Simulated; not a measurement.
# H6Si2: the cost of one run

The runs use an electronic-structure code, Gaussian basis; PBE0-D4/def2-TZVP structures, single points in def2-TZVPP, no counterpoise correction.

Levels: SPW92, PBE-D4, BLYP-D4, r2SCAN-D4, B97M-V, PBE0-D4, B3LYP-D4, r2SCAN0-D4, BHLYP-D4, CAM-B3LYP-D4, wB97X-V, wB97M-V, B2PLYP, PBE-QIDH, RPA on PBE, Hartree-Fock, MP2, CCSD, CCSD(T).

Correlated methods freeze the cores. Filled d shells of the heavier atoms are correlated. B3LYP uses VWN-RPA correlation. B2PLYP carries no dispersion term here.

### Step 1. Where the work starts

The complex: 11 atoms, charge 0, spin multiplicity 1.

Atoms are counted from 1 here; the program's logs count them from 0.

Bond lengths: Si1–H2 1.488 Å, Si1–H3 1.490 Å, Si1–H4 1.487 Å, Si1–Si5 2.346 Å, Si5–H8 1.487 Å, Si5–H9 1.490 Å, Si5–H10 1.487 Å, H6–Se7 1.467 Å, Se7–H11 1.467 Å. Angles: H2–Si1–H3 107.8°, H2–Si1–H4 108.7°, H2–Si1–Si5 110.9°, H3–Si1–H4 108.0°, H3–Si1–Si5 110.1°, H4–Si1–Si5 111.2°, Si1–Si5–H8 111.1°, Si1–Si5–H9 110.0°, Si1–Si5–H10 111.0°, H8–Si5–H9 108.1°, H8–Si5–H10 108.8°, H9–Si5–H10 107.8°, H6–Se7–H11 91.2°.

Coordinates:

```xyz
11
H8SeSi2
Si   -0.1474   -0.9169   -1.1777
H     0.9764   -0.1179   -1.7359
H    -0.0881   -2.2751   -1.7879
H    -1.4300   -0.2859   -1.5872
Si    0.0151   -1.0737    1.1576
H     0.1375    2.7585   -1.0687
Se   -0.4667    2.5626    0.2538
H    -1.2269   -0.5870    1.8137
H     0.2242   -2.4933    1.5591
H     1.1675   -0.2830    1.6661
H     0.8385    2.7119    0.9070
```

Its parts: Si₂H₆ holds atoms 1, 2, 3, 4, 5, 8, 9, 10; H₂Se holds atoms 6, 7, 11. Each part counts its atoms afresh in its own runs.

### Step 2. Relaxing Si₂H₆ alone

Contents of relax-a/in.yaml:

```yaml
crystal:
  periodic: [false, false, false]
  atoms:
    - {symbol: Si, position_ang: [-0.147392, -0.916913, -1.177724]}
    - {symbol: H, position_ang: [0.976420, -0.117875, -1.735856]}
    - {symbol: H, position_ang: [-0.088121, -2.275069, -1.787874]}
    - {symbol: H, position_ang: [-1.429999, -0.285901, -1.587212]}
    - {symbol: Si, position_ang: [0.015131, -1.073750, 1.157621]}
    - {symbol: H, position_ang: [-1.226906, -0.587000, 1.813738]}
    - {symbol: H, position_ang: [0.224226, -2.493340, 1.559102]}
    - {symbol: H, position_ang: [1.167487, -0.283039, 1.666065]}
basis:
  gaussian: {orbitals: def2-TZVP}
hamiltonian: {xc: pbe0, dispersion: d4}
relax: {f_tol: 0.005, max_steps: 200}
```

Run with:

```bash
> dft run in.yaml --threads 4 --pin off --events-out ev --progress --plain --max-ram 9574MiB
```

**Question.** How long does this run take on 4 threads of Intel Xeon Platinum 8175M at 2.50GHz, shared host?

About 11 s.
